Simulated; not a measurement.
# NiIr3: from a guess to a relaxed structure

The task: take a trial cell of NiIr3 to zero force and stress.

Method: DFT PBE, scalar-relativistic, plane waves, PAW.

2 further runs of the same task are left out: 1 that didn't finish, 1 set aside as unsound or not needed.

### 1 Starting point

It takes space group P-6m2 (No. 187, hexagonal). The conventional cell has a = 3.600 Å, b = 3.600 Å, c = 4.926 Å, α = 90.00°, β = 90.00°, γ = 120.00°. Around Ni (site symmetry -6m2) lie 6 Ir at 2.56 Å. Ir (site symmetry -6m2) has 6 Ir at 2.29 Å as nearest neighbours. Around Ir (site symmetry 3m) lie 1 Ir at 1.93 Å.

Coordinates:

```
CELL_PARAMETERS angstrom
3.59973 0.00000 0.00000
-1.79986 3.11745 0.00000
0.00000 0.00000 4.92622
ATOMIC_POSITIONS crystal
Ni 0.33333 0.66667 0.00000
Ir 0.66667 0.33333 0.50000
Ir 0.00000 0.00000 0.30377
Ir 0.00000 0.00000 0.69623
```

The cell is invented: random cell by space group and Wyckoff sites (P-6m2, No. 187). The dimensions are guesses.

### 2 The guess as it stands, on a coarse mesh

Input file input.yaml:

```yaml
crystal:
  lattice:
    - [3.59972685, 0.0, 0.0]
    - [-1.79986343, 3.1174549, 0.0]
    - [0.0, 0.0, 4.92621563]
  atoms:
    - { symbol: Ni, position: [0.33333333, 0.66666667, 0.0], spin: 2.0 }
    - { symbol: Ir, position: [0.66666667, 0.33333333, 0.5] }
    - { symbol: Ir, position: [0.0, 0.0, 0.30377361] }
    - { symbol: Ir, position: [0.0, 0.0, 0.69622639] }
basis:
  ecutwfc: 420
kpoints:
  mp_grid: { grid: [6, 6, 4] }
hamiltonian:
  xc: pbe
scf:
  occupations: { method: gaussian, width: 0.1 }
  lower_state_search: "off"
output:
  forces: true
  stress: true
  eigenvalues: true
  populations: true
magnetization:
  spin_polarized: true
```

Started as:

```sh
$ dft run input.yaml --threads 1 --pin off --max-ram 2560MiB --backend cpu --events-out ev --progress --plain --runs-dir out
```

The log of the run, cut to the lines that bear on the results:

```text
Warning: RAYON_NUM_THREADS=1 ignored (pool sized by the plan → 1); use --threads N
[...]
Pseudopotentials: kind: paw
Pseudopotential: Ni, paw, valence charge 18, recommended cutoff 420 eV (normal), Ni.paw
Pseudopotential: Ir, paw, valence charge 17, recommended cutoff 420 eV (normal), Ir.paw
Functional definition: PBE
[...]
Crystal: 4 atoms, lattice volume = 55.282 Å³
Basis set: ecut = 420 eV, 1061 PW (Γ), exchange–correlation on 50×50×72 points (8 copies of the dense FFT grid, shifted against one another)
Bands: 43, of which v1, the nominal top of the filled ones, is band 35 counted from 1 (34 counted from 0)
Symmetry: 12 space group operations
Space group: P-6m2 (ITA 187), of the structure as read, at distance tolerance 3.8e-5 Å
Magnetic group: BNS 187.209 (UNI 1439), of the structure as read, at distance tolerance 3.8e-5 Å
k-points: 21 of 144 (time reversal used)
[...]
Starting moments: Σ|m| = 2 μB on 1 of 4 sites
[...]
SCF iter   1: F=—  HF=-41634.415152 eV  |F-HF|=—  |Δ(HF+E_count)|=         —  Δρ=1.55e-1 (↑4.45e-2 ↓1.55e-1)  dr2=7.90e0  dr2_m=4.48e0  M=0.420 μB ∫|m|=0.608 μB  β_m=0.30  ethr=3.10e-3  ⟨swp⟩=5.7  Hψ=6831  notcnv=0  defer=2
[...]
spin=Collinear: Kerker preconditioning applied to the charge; magnetization (m = ρ↑ − ρ↓) channel mixes plain (no charge-response kernel on spin).
[...]
spin-set hold released at iteration 6 (the charge has settled, or the pull on large starting moments outlasts its swing): the magnetisation degrees of freedom join the quasi-Newton model from the next iteration; the mixer history was flushed
[...]
WARN: the starting moments were not kept: the SCF closed with an absolute magnetisation of 1.9e-5 μB, where they sum to 2 μB in size (1 site). That is at most 0.1 of that sum. Measured as dr2_m measures the in/out step, that magnetisation stands 2.5e-10 eV from none, at or under the [...]
SCF converged after 18 iterations
Magnetization: -0.0000 μB (34.5000 up, 34.5000 down)
Absolute magnetization: 0.0000 μB (∫|ρ↑−ρ↓|, with the PAW one-centre terms)
Spin contamination: 0.0000 ħ² per cell (⟨S²⟩ above its minimum at these occupations)
Per-site moments (μB) at R_I (Å): [(-8.825048523263208e-6, 1.0564124158565549), (2.0249562828142834e-6, 0.9454949450414504), (-2.3079979700304002e-6, 0.7974891452850923), (-2.30799796982765e-6, 0.7974891452850923)]
Free energy (F): -41634.059804 eV
[...]
E sigma→0 (E₀):  -41634.050799 eV
Entropy (-TS):   -0.018010 eV (-4.502 meV/atom)
Fermi energy:    23.299568 eV
[...]
--- Forces (eV/Å), atoms counted from 1 ---
  atom   1  Ni    -0.00000000    -0.00000000     0.00000000
  atom   2  Ir     0.00000000     0.00000000    -0.00000000
  atom   3  Ir     0.00000000    -0.00000000   -30.43250123
  atom   4  Ir    -0.00000000    -0.00000000    30.43250123
[...]
--- Stress (GPa, compression-positive) ---
       98.497702       0.000000      -0.000000
        0.000000      98.497702      -0.000000
       -0.000000      -0.000000     170.974852
  P = ⅓ Tr σ = 122.6568 GPa (1226.568 kbar)
--- Band table (eV; the first three rows and the last of 42) ---
[...]
--- Löwdin populations: 4 sites ---
  site symbol       q [e]    m [muB]
     0     Ni     17.7491    -0.0000
     1     Ir     16.9751     0.0000
     2     Ir     16.8076    -0.0000
     3     Ir     16.8076    -0.0000
  spilling = 0.009575 (of n_electrons = 69.000000)
```

Wall time 18 s (1 thread of Arm Neoverse V2, shared host); peak memory 0.34 GiB.

By site:

| atom | Löwdin electrons |
| --- | --- |
| Ni1 | 17.75 |
| Ir2 | 16.98 |
| Ir3 | 16.81 |
| Ir4 | 16.81 |

The Löwdin counts miss 0.66 of the 69 electrons, which the atomic orbitals do not span, so they are no charges.

Read-out: pressure 122.7 GPa, largest force 30.43 eV/Å, gap on this mesh none (metal). A cheap, loose relaxation comes first.

### 3 Rough relaxation on the coarse mesh

Changes to input.yaml since step 2:

```diff
@@ -26 +26,6 @@
   spin_polarized: true
+relax:
+  adjacent_minimum: "off"
+  f_tol: 0.04
+  max_steps: 70
+  cell: { stress_tol: 0.4 }
```

Started as:

```sh
$ dft run input.yaml --threads 1 --pin off --max-ram 2560MiB --backend cpu --events-out ev --progress --plain --runs-dir out
```

The log of the run:

```text
Warning: RAYON_NUM_THREADS=1 ignored (pool sized by the plan → 1); use --threads N
Engine: dft, aarch64-unknown-linux-gnu
[... 4 set-up lines as earlier in the session ...]
  parameter kappa = 0.804
  parameter beta = 0.06672455060314922
  exchange = pbe_x(kappa = kappa, mu = beta*pi^2/3)
  correlation = pbe_c(beta = beta)
Crystal: 4 atoms, lattice volume = 55.282 Å³
Basis set: ecut = 420 eV, 1061 PW (Γ), exchange–correlation on 50×50×72 points (8 copies of the dense FFT grid, shifted against one another)
Bands: 43, of which v1, the nominal top of the filled ones, is band 35 counted from 1 (34 counted from 0)
[... 2 set-up lines as earlier in the session ...]
Magnetic group: BNS 187.209 (UNI 1439), of the structure as read, at distance tolerance 3.8e-5 Å
k-points: 21 of 144 (time reversal used)
Non-local potential: Ni, projectors of the file, l = 0: 3, l = 1: 2, l = 2: 3, l = 3: 1
Non-local potential: Ir, projectors of the file, l = 0: 3, l = 1: 2, l = 2: 2, l = 3: 1
PAW form: soft (Blöchl's): semilocal exchange-correlation on the pseudo side does not see the compensation charge
PAW one-centre angular grid: Ni, 590 points (default); XC on 64 Gauss nodes
PAW one-centre angular grid: Ir, 590 points (default); XC on 64 Gauss nodes
Initial density: superposition of atomic densities (chi_scale 0.1, normalization cell)
Starting moments: Σ|m| = 2 μB on 1 of 4 sites
Initial wavefunctions: pseudopotential atomic-orbital guess
Functional: x = pbe(κ = 0.804, μ = 0.2195149727645171), c = pbe(β = 0.06672455060314922)
SCF iter   1: F=—  HF=-41634.415151 eV  |F-HF|=—  |Δ(HF+E_count)|=         —  Δρ=1.55e-1 (↑4.45e-2 ↓1.55e-1)  dr2=7.90e0  dr2_m=4.48e0  M=0.420 μB ∫|m|=0.608 μB  β_m=0.30  ethr=3.10e-3  ⟨swp⟩=5.7  Hψ=6834  notcnv=0  defer=2
preconditioner: auto → Kerker (q_TF=auto, 2.831 Å⁻¹)  [metal: Δε(μ)=0.018 eV  Ē_g=9.222 eV  σ=0.100 eV  W_gap=0.10  n_scr=22 (ndim 8)  ℏωp=30.4 eV  f_vac=0.000  D(μ)=3.60/eV (n_scr^D=34)]
spin=Collinear: Kerker preconditioning applied to the charge; magnetization (m = ρ↑ − ρ↓) channel mixes plain (no charge-response kernel on spin).
SCF iter   2: F=—  HF=-41634.291325 eV  |F-HF|=—  |Δ(HF+E_count)|=   1.24e-1  Δρ=1.02e-1 (↑1.02e-1 ↓5.29e-2)  dr2=1.12e1  dr2_m=4.41e-1  M=1.484 μB ∫|m|=1.709 μB  β_m=0.30  ethr=3.10e-3  ⟨swp⟩=2.1  Hψ=3697  notcnv=0  defer=89
SCF iter   3: F=—  HF=-41633.826473 eV  |F-HF|=—  |Δ(HF+E_count)|=   4.65e-1  Δρ=1.01e-1 (↑5.94e-2 ↓1.01e-1)  dr2=1.46e0  dr2_m=3.11e0  M=0.660 μB ∫|m|=0.917 μB  β_m=0.30  ethr=3.10e-3  ⟨swp⟩=2.0  Hψ=2761  notcnv=0  defer=93
SCF iter   4: F=—  HF=-41633.652575 eV  |F-HF|=—  |Δ(HF+E_count)|=   1.74e-1  Δρ=7.70e-2 (↑7.70e-2 ↓3.23e-2)  dr2=1.09e0  dr2_m=1.48e0  M=1.056 μB ∫|m|=1.325 μB  β_m=0.30  ethr=2.11e-3  ⟨swp⟩=2.0  Hψ=3050  notcnv=0  defer=92
SCF iter   5: F=—  HF=-41633.608424 eV  |F-HF|=—  |Δ(HF+E_count)|=   4.42e-2  Δρ=7.06e-2 (↑6.58e-2 ↓7.06e-2)  dr2=2.28e-2  dr2_m=2.35e0  M=0.834 μB ∫|m|=1.128 μB  β_m=0.30  ethr=1.58e-3  ⟨swp⟩=2.0  Hψ=2089  notcnv=0  defer=89
SCF iter   6: F=—  HF=-41633.753399 eV  |F-HF|=—  |Δ(HF+E_count)|=   1.45e-1  Δρ=5.99e-2 (↑5.32e-2 ↓5.99e-2)  dr2=4.17e-2  dr2_m=1.62e0  M=0.704 μB ∫|m|=0.987 μB  β_m=0.30  ethr=3.30e-5  ⟨swp⟩=1.7  Hψ=2315  notcnv=0  defer=89
Mixer restart at iter 6: flushing history
spin-set hold released at iteration 6 (the charge has settled, or the pull on large starting moments outlasts its swing): the magnetisation degrees of freedom join the quasi-Newton model from the next iteration; the mixer history was flushed
SCF iter   7: F=—  HF=-41633.847835 eV  |F-HF|=—  |Δ(HF+E_count)|=   9.44e-2  Δρ=4.61e-2 (↑4.61e-2 ↓4.31e-2)  dr2=7.38e-3  dr2_m=1.01e0  M=0.637 μB ∫|m|=0.900 μB  β_m=0.64  ethr=3.30e-5  ⟨swp⟩=1.8  Hψ=2501  notcnv=0  defer=89
SCF iter   8: F=—  HF=-41634.441842 eV  |F-HF|=—  |Δ(HF+E_count)|=   5.94e-1  Δρ=8.17e-2 (↑3.07e-2 ↓8.17e-2)  dr2=5.87e0  dr2_m=3.49e-1  M=0.142 μB ∫|m|=0.288 μB  β_m=0.21  ethr=1.07e-5  ⟨swp⟩=3.6  Hψ=4163  notcnv=0  defer=89  recentre
SCF iter   9: F=—  HF=-41633.984797 eV  |F-HF|=—  |Δ(HF+E_count)|=   4.57e-1  Δρ=2.72e-2 (↑2.72e-2 ↓2.29e-2)  dr2=6.48e-3  dr2_m=3.18e-1  M=0.441 μB ∫|m|=0.638 μB  β_m=0.52  ethr=1.07e-5  ⟨swp⟩=3.8  Hψ=4257  notcnv=0  defer=84
SCF iter  10: F=—  HF=-41634.056477 eV  |F-HF|=—  |Δ(HF+E_count)|=   7.17e-2  Δρ=7.57e-3 (↑7.57e-3 ↓1.83e-3)  dr2=2.61e-2  dr2_m=8.65e-3  M=0.131 μB ∫|m|=0.204 μB  β_m=0.76  ethr=9.39e-6  ⟨swp⟩=2.3  Hψ=3695  notcnv=0  defer=84
SCF iter  11: F=—  HF=-41634.059297 eV  |F-HF|=—  |Δ(HF+E_count)|=   2.82e-3  Δρ=4.22e-3 (↑4.22e-3 ↓1.50e-3)  dr2=1.32e-2  dr2_m=1.91e-3  M=0.071 μB ∫|m|=0.108 μB  β_m=0.88  ethr=9.39e-6  ⟨swp⟩=2.0  Hψ=2149  notcnv=0  defer=84
SCF iter  12: F=—  HF=-41634.059921 eV  |F-HF|=—  |Δ(HF+E_count)|=   6.24e-4  Δρ=9.45e-4 (↑4.88e-4 ↓9.45e-4)  dr2=8.18e-4  dr2_m=1.48e-4  M=0.025 μB ∫|m|=0.035 μB  β_m=0.88  ethr=9.39e-6  ⟨swp⟩=1.5  Hψ=1912  notcnv=0  defer=84
SCF iter  13: F=—  HF=-41634.060011 eV  |F-HF|=—  |Δ(HF+E_count)|=   9.06e-5  Δρ=1.03e-3 (↑8.28e-4 ↓1.03e-3)  dr2=1.55e-3  dr2_m=1.86e-5  M=0.011 μB ∫|m|=0.013 μB  β_m=0.89  ethr=1.18e-6  ⟨swp⟩=2.1  Hψ=2392  notcnv=0  defer=84
SCF iter  14: F=—  HF=-41634.059939 eV  |F-HF|=—  |Δ(HF+E_count)|=   7.27e-5  Δρ=2.45e-4 (↑2.45e-4 ↓1.68e-4)  dr2=9.05e-6  dr2_m=2.11e-5  M=0.008 μB ∫|m|=0.011 μB  β_m=0.91  ethr=1.18e-6  ⟨swp⟩=1.8  Hψ=1819  notcnv=0  defer=83
SCF iter  15: F=—  HF=-41634.059807 eV  |F-HF|=—  |Δ(HF+E_count)|=   1.32e-4  Δρ=2.91e-4 (↑2.91e-4 ↓1.46e-4)  dr2=1.00e-4  dr2_m=3.51e-6  M=0.004 μB ∫|m|=0.005 μB  β_m=0.91  ethr=1.31e-8  ⟨swp⟩=2.0  Hψ=2781  notcnv=0  defer=83
SCF iter  16: F=—  HF=-41634.059804 eV  |F-HF|=—  |Δ(HF+E_count)|=   2.80e-6  Δρ=6.01e-5 (↑6.01e-5 ↓2.54e-5)  dr2=3.32e-6  dr2_m=3.46e-7  M=0.001 μB ∫|m|=0.002 μB  β_m=0.93  ethr=1.31e-8  ⟨swp⟩=1.7  Hψ=1932  notcnv=0  defer=83
iter 17 did not close the SCF: its close was put off for a magnetic moment that had not settled (scf_convergence_deferred on its scf_iter line)
SCF iter  17: F=-41634.059804 eV  HF=-41634.059804 eV  |F-HF|=4.22e-10  |Δ(HF+E_count)|=   8.42e-8  Δρ=4.84e-6 (↑3.21e-6 ↓4.84e-6)  dr2=1.32e-8  dr2_m=4.41e-9  M=0.000 μB ∫|m|=0.000 μB  β_m=0.96  ethr=1.45e-10  ⟨swp⟩=8.9  Hψ=7919  notcnv=0
SCF iter  18: F=-41634.059804 eV  HF=-41634.059804 eV  |F-HF|=3.08e-8  |Δ(HF+E_count)|=   5.86e-9  Δρ=4.14e-6 (↑3.74e-6 ↓4.14e-6)  dr2=3.34e-8  dr2_m=5.66e-11  M=-0.000 μB ∫|m|=0.000 μB  ethr=1.91e-11  ⟨swp⟩=2.0  Hψ=5404  notcnv=0
WARN: the starting moments were not kept: the SCF closed with an absolute magnetisation of 1.9e-5 μB, where they sum to 2 μB in size (1 site). That is at most 0.1 of that sum. Measured as dr2_m measures the in/out step, that magnetisation stands 2.5e-10 eV from none, at or under the dr2_threshold of 1.0e-7 eV: it is no larger than a step whose dr2_m would equal this threshold. The system may hold no moment; this SCF shows only that its start led to no more than that. To try another start: raise the starting moments (crystal.atoms[].spin, magnetization.per_species, magnetization.initial_magnetization, or on a non-collinear deck that types none of these the spinor_matrix: blocks that start its atoms; where the total moment is fixed, keep their sum and leave initial_magnetization as it is; typed ones take the place of any that the run laid by itself, positive ones on a crystal's lanthanoids without a Hubbard term where scf.initial_density.shell_occupations: [] is typed) or, if the notice of its spin-set hold's release reads "site moments contracting" or "site moments show no strong build", lengthen the hold (scf.mixing.spin_hold: { on: { confirm: 4 } }). Each may lead to a state that holds a moment. A second SCF, from the converged charge density, with the starting moments and any scf.initial_density.shell_occupations laid on it anew, would have followed, and was not run: the deck does not ask for one (magnetization.retry_lost_moments is false, the default). To let it run, set magnetization.retry_lost_moments: true and run the deck again, where that key's refused combinations let it; where memory then withholds it, that run's warning says so.
SCF 1 converged in 18 iterations: F = -41634.059804 eV  dr2 = 3.34e-8
relax step   1: F+E_penalty+E_count = -41634.05980415 eV  Δ(F+E_penalty+E_count) = +0.000e0 eV  max|allowed force component| = 3.043e1 eV/Å  Δτ_max = 0.0000 Å  P = +122.657 GPa  Ω = 55.282 Å³  (18 SCF iters, dr2 threshold 1.00e-7 eV, accepted)
[... from here on, the SCF cycles and remarks between the steps are left out ...]
relax step   2: F+E_penalty+E_count = -41642.15641694 eV  Δ(F+E_penalty+E_count) = -8.097e0 eV  max|allowed force component| = 6.049e0 eV/Å  Δτ_max = 0.1951 Å  P = +32.017 GPa  Ω = 59.433 Å³  energy of the carried Pulay correction = -2.518e-3 eV  (13 SCF iters, dr2 threshold 4.00e-7 eV, accepted)
relax step   3: F+E_penalty+E_count = -41642.89840558 eV  Δ(F+E_penalty+E_count) = -7.420e-1 eV  max|allowed force component| = 3.304e0 eV/Å  Δτ_max = 0.0336 Å  P = +11.848 GPa  Ω = 62.523 Å³  energy of the carried Pulay correction = -4.278e-3 eV  (14 SCF iters, dr2 threshold 4.00e-7 eV, accepted)
relax step   4: F+E_penalty+E_count = -41643.19606432 eV  Δ(F+E_penalty+E_count) = -2.977e-1 eV  max|allowed force component| = 1.023e0 eV/Å  Δτ_max = 0.0512 Å  P = +2.244 GPa  Ω = 64.114 Å³  energy of the carried Pulay correction = -5.148e-3 eV  (13 SCF iters, dr2 threshold 4.00e-7 eV, accepted)
relax step   5: F+E_penalty+E_count = -41643.23330091 eV  Δ(F+E_penalty+E_count) = -3.724e-2 eV  max|allowed force component| = 1.086e-1 eV/Å  Δτ_max = 0.0337 Å  P = -0.998 GPa  Ω = 64.624 Å³  energy of the carried Pulay correction = -5.422e-3 eV  (11 SCF iters, dr2 threshold 4.00e-7 eV, accepted)
relax step   6: F+E_penalty+E_count = -41643.23485137 eV  Δ(F+E_penalty+E_count) = -1.550e-3 eV  max|allowed force component| = 1.451e-2 eV/Å  Δτ_max = 0.0035 Å  P = +0.140 GPa  Ω = 64.345 Å³  energy of the carried Pulay correction = -5.273e-3 eV  (10 SCF iters, dr2 threshold 4.00e-7 eV, accepted)
relax step   7: F+E_penalty+E_count = -41643.24007016 eV  Δ(F+E_penalty+E_count) = -5.219e-3 eV  max|allowed force component| = 1.412e-2 eV/Å  Δτ_max = 0.0000 Å  P = +0.266 GPa  Ω = 64.345 Å³  stress off target by 4.04e-1 GPa  SCF on the basis re-selected at this cell (its energy is not comparable with the rows above)  (10 SCF iters)
relax step   8: F+E_penalty+E_count = -41643.24012388 eV  Δ(F+E_penalty+E_count) = -5.372e-5 eV  max|allowed force component| = 7.594e-3 eV/Å  Δτ_max = 0.0002 Å  P = +0.025 GPa  Ω = 64.407 Å³  energy of the carried Pulay correction = -2.705e-5 eV  (8 SCF iters, dr2 threshold 4.00e-7 eV, accepted)
relax step   9: F+E_penalty+E_count = -41643.24014463 eV  Δ(F+E_penalty+E_count) = -2.075e-5 eV  max|allowed force component| = 7.591e-3 eV/Å  Δτ_max = 0.0000 Å  P = +0.025 GPa  Ω = 64.407 Å³  stress off target by 6.09e-2 GPa  SCF on the basis re-selected at this cell (its energy is not comparable with the rows above)  (5 SCF iters)
basis re-selected at this cell: Δ(F+E_penalty+E_count) = -2.075e-5 eV, ΔP = -0.001 GPa vs the last step (what re-selecting the basis moved, of the pressure what is left beyond the Pulay correction that the steps carried, after the strain that the cell walked since its last selection, with what the two solves' SCF thresholds leave and, on support functions, any second-order correction that the steps lacked; it is no measure of the basis error at this ecutwfc). This SCF's stress stands 6.09e-2 GPa from its target on what of the cell is left free (relax.cell.stress_tol is 4.00e-1 GPa) and its largest allowed force component is 7.59e-3 eV/Å (relax.f_tol is 4.00e-2 eV/Å): within both
SCF converged after 5 iterations
Magnetization: -0.0000 μB (34.5000 up, 34.5000 down)
Absolute magnetization: 0.0000 μB (∫|ρ↑−ρ↓|, with the PAW one-centre terms)
Spin contamination: 0.0000 ħ² per cell (⟨S²⟩ above its minimum at these occupations)
Per-site moments (μB) at R_I (Å): [(-9.584073451776521e-6, 1.0362088610244826), (1.3982968529461132e-6, 1.0569641825618132), (-8.481421262546822e-7, 1.0362088610244826), (-8.481421250417797e-7, 1.0362088610244826)]
Free energy (F): -41643.240145 eV
Harris-Foulkes:  -41643.240145 eV  (|F-HF|=3.93e-10)
Internal energy: -41643.218625 eV  (E = F + TS)
E sigma→0 (E₀):  -41643.229385 eV
Entropy (-TS):   -0.021519 eV (-5.380 meV/atom)
Fermi energy:    18.988684 eV
--- Per-component energies (eV) ---
  E_band       = -830.390570
  E_kinetic    = 2145.606495
  E_local      = -8247.411978  (includes V_loc(G=0)·N_el)
  E_nonlocal   = 859.908533
  E_hartree    = 3320.835070
  E_xc         = -884.456901
  E_vxc        = -1003.834438  (∫ρ·V_xc dr)
  E_paw        = -29302.947704  (= ΣΔE_a)
  E_vpaw       = -1226.331099  (= ΣTr[D̂ρ^β])
  E_aug_tail   = 0.000690  (compensation charges beyond the density's cutoff)
  E_ewald      = -9534.752830
  E_smearing   = -0.021519  (= −TS)
  E_closure    = -0.000000  (closes the sum)
  Σ components = -41643.240145   (vs F -41643.240145, Δ=0.00e0)
--- Forces (eV/Å), atoms counted from 1 ---
  atom   1  Ni     0.00000000    -0.00000000     0.00000000
  atom   2  Ir    -0.00000000     0.00000000    -0.00000000
  atom   3  Ir     0.00000000    -0.00000000     0.00759056
  atom   4  Ir    -0.00000000    -0.00000000    -0.00759056
  max |Σ_I F_I| component: 5.16e-16 eV/Å
--- Stress (GPa, compression-positive) ---
        0.006530      -0.000000      -0.000000
        0.000000       0.006530      -0.000000
       -0.000000      -0.000000       0.060923
  P = ⅓ Tr σ = 0.0247 GPa (0.247 kbar)
--- Band table (eV; the first three rows and the last of 42) ---
  k-point 0 ↑: bands = ["-84.0162", "-73.4531", "-73.2711", "-73.2506", "-44.5173", "-44.5173", "-44.2341", "-30.5639", "-30.5210", "-30.5210", "-30.2524", "-30.0658", "-30.0658", "-29.9958", "-29.9958", "-29.8792", "9.9353", "13.0162", "13.2538", "13.2538", "13.9243", "13.9243", "14.8347", "15.2354", "15.6661", "15.6661", "16.5865", "16.5865", "17.5000", "17.5000", "18.2675", "18.2675", "18.3719", "19.4749", "19.4749", "19.5872", "21.0246", "21.0246", "23.0346", "28.1696", "28.1696", "29.1868", "31.1116"]
[... 3 lines left out ...]
--- Relaxed structure (7 steps of the walk, 7 accepted, 2 SCFs on fresh bases) ---
  F+E_penalty+E_count = -41643.24014463 eV   max|allowed force component| = 7.591e-3 eV/Å   (the final SCF, on the basis selected at the relaxed cell)
  cell:  # Å, volume = 64.4075 Å³
    - [3.7499715984969355, 3.0072379601441475e-9, -7.681433447217552e-18]
    - [-1.8749858018528125, 3.2475706662648665, 3.840716728943508e-18]
    - [-1.051201912753839e-17, -2.9160027786023374e-33, 5.288709238718072]
  atoms:
    - { symbol: Ni, position: [0.3333333333333333, 0.6666666666666666, -1.4085647939668506e-18] }
    - { symbol: Ir, position: [0.6666666666666666, 0.3333333333333333, 0.5] }
    - { symbol: Ir, position: [1.592818554280911e-18, -1.4749424558033136e-27, 0.24087175451815207] }
    - { symbol: Ir, position: [-1.5928185542809095e-18, 1.4749443709498103e-27, 0.759128245481848] }
--- Löwdin populations: 4 sites ---
  site symbol       q [e]    m [muB]
     0     Ni     17.7407    -0.0000
     1     Ir     16.7918     0.0000
     2     Ir     16.9307    -0.0000
     3     Ir     16.9307    -0.0000
  spilling = 0.008785 (of n_electrons = 69.000000)
```

It took 2 min on 1 thread of Arm Neoverse V2, shared host; peak memory 0.38 GiB.

Relaxation path:

```csv
step,E - E(step 1) (eV/cell),largest force component (eV/Å),pressure (GPa),volume (Å³)
1,0.0000,30.4325,122.66,55.28
2,-8.0966,6.0487,32.02,59.43
3,-8.8386,3.3038,11.85,62.52
4,-9.1363,1.0233,2.24,64.11
5,-9.1735,0.1086,-1.00,64.62
6,-9.1750,0.0145,0.14,64.35
7,-9.1803,0.0141,0.27,64.35
8,-9.1803,0.0076,0.03,64.41
9,-9.1803,0.0076,0.02,64.41
```

Step 1 is the start. Steps 7, 9 each repeat the geometry before them on a plane-wave basis chosen anew, so the energy can jump there without any move.

|  | before | after | change |
| --- | --- | --- | --- |
| a (Å) | 3.600 | 3.750 | +4.2 % |
| b (Å) | 3.600 | 3.750 | +4.2 % |
| c (Å) | 4.926 | 5.289 | +7.4 % |
| volume (Å³/atom) | 13.82 | 16.10 | +16.5 % |
| shortest distance (Å) | 1.933 | 2.512 | +29.9 % |
| space group (0.01 Å) | P-6m2 | P-6m2 | same |

Forces and stress were held to the start's 12 operations: a distortion of lower symmetry was not tested.

By site:

| atom | Löwdin electrons |
| --- | --- |
| Ni1 | 17.74 |
| Ir2 | 16.79 |
| Ir3 | 16.93 |
| Ir4 | 16.93 |

The Löwdin counts miss 0.61 of the 69 electrons, which the atomic orbitals do not span, so they are no charges.

[end of part 1 of 2]
